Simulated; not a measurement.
# Al6NiPd5: the cost of one run

Method: DFT PBE, scalar-relativistic, plane waves, PAW.

**1. The starting structure**

The structure is tetragonal, space group P4/mmm (No. 123). The conventional cell has a = 4.297 Å, b = 4.297 Å, c = 9.215 Å, α = 90.00°, β = 90.00°, γ = 90.00°. Around Al (site symmetry 2mm) lie 2 Ni at 2.60 Å and 6 Pd at 2.60 to 2.68 Å and 6 Al at 2.93 to 3.14 Å. Al (site symmetry mmm) is surrounded by 8 Pd at 2.65 to 2.67 Å and 6 Al at 3.04 to 3.14 Å. Around Ni (site symmetry 4/mmm) lie 8 Al at 2.60 Å. Pd (site symmetry 4mm) has 8 Al at 2.65 to 2.68 Å and 6 Pd at 3.04 to 3.09 Å in its first shell of neighbours. Pd (site symmetry 4/mmm) is surrounded by 8 Al at 2.60 Å. Around Pd (site symmetry 4mm) lie 8 Al at 2.65 to 2.67 Å and 1 Ni at 3.02 Å and 5 Pd at 3.04 to 3.18 Å.

Coordinates:

```cif
data_structure
_symmetry_space_group_name_H-M 'P4/mmm'
_symmetry_Int_Tables_number 123
_cell_length_a 4.2973
_cell_length_b 4.2973
_cell_length_c 9.2150
_cell_angle_alpha 90.000
_cell_angle_beta 90.000
_cell_angle_gamma 90.000
_cell_volume 170.17
loop_
_atom_site_label
_atom_site_type_symbol
_atom_site_symmetry_multiplicity
_atom_site_Wyckoff_symbol
_atom_site_fract_x
_atom_site_fract_y
_atom_site_fract_z
_atom_site_occupancy
Al1 Al 4 i 0.00000 0.50000 0.65923 1
Al2 Al 2 f 0.00000 0.50000 0.00000 1
Ni1 Ni 1 d 0.50000 0.50000 0.50000 1
Pd1 Pd 2 g 0.00000 0.00000 0.83236 1
Pd2 Pd 1 b 0.00000 0.00000 0.50000 1
Pd3 Pd 2 h 0.50000 0.50000 0.82768 1
```

The cell was relaxed beforehand at this level, from a generated guess; it needn't be the stable form of this composition. At a tolerance of 0.05 Å it has space group P4/mmm (No. 123); it has 14.18 Å³/atom, an uncorrected energy of -0.81 eV/atom over the elements.

**2. Static run: bands, density of states and charges**

input.yaml

```yaml
crystal:
  lattice:
    - [4.2973147428, 0.0, 0.0]
    - [0.0, 4.2973147428, 0.0]
    - [0.0, 0.0, 9.2150195129]
  atoms:
    - { symbol: Al, position: [0.0, 0.5, 0.6592264051] }
    - { symbol: Al, position: [0.0, 0.5, 0.0] }
    - { symbol: Al, position: [0.0, 0.5, 0.3407735949] }
    - { symbol: Al, position: [0.5, 0.0, 0.6592264051] }
    - { symbol: Al, position: [0.5, 0.0, 0.0] }
    - { symbol: Al, position: [0.5, 0.0, 0.3407735949] }
    - { symbol: Ni, position: [0.5, 0.5, 0.5] }
    - { symbol: Pd, position: [0.0, 0.0, 0.8323599578] }
    - { symbol: Pd, position: [0.0, 0.0, 0.1676400422] }
    - { symbol: Pd, position: [0.0, 0.0, 0.5] }
    - { symbol: Pd, position: [0.5, 0.5, 0.8276779416] }
    - { symbol: Pd, position: [0.5, 0.5, 0.1723220584] }
basis:
  ecutwfc: 420
kpoints:
  mp_grid: { grid: [10, 10, 4] }
  band_path:
    path:
      - [[0.0, 0.0, 0.0], [0.0, 0.5, 0.0], [0.5, 0.5, 0.0], [0.0, 0.0, 0.0], [0.0, 0.0, 0.5], [0.0, 0.5, 0.5], [0.5, 0.5, 0.5], [0.0, 0.0, 0.5]]
      - [[0.0, 0.5, 0.0], [0.0, 0.5, 0.5]]
      - [[0.5, 0.5, 0.0], [0.5, 0.5, 0.5]]
    npoints: 10
hamiltonian:
  xc: pbe
scf:
  occupations: { method: gaussian, width: 0.1 }
  n_extra_bands: 30
output:
  forces: true
  stress: true
  eigenvalues: true
  populations: true
  dos: { projected: true, de: 0.02, nscf_kmesh: { grid: [12, 12, 5] } }
  bader: false
```

On the command line:

```
$ dft run input.yaml --threads 4 --pin off --max-ram 8192MiB --backend cpu --events-out ev --progress --plain --runs-dir out
```

**Question.** How long does this run take on 4 threads of AMD EPYC (Zen 3), shared host, and how much memory does it need?

About 87 s, with a peak of 1.4 GiB.
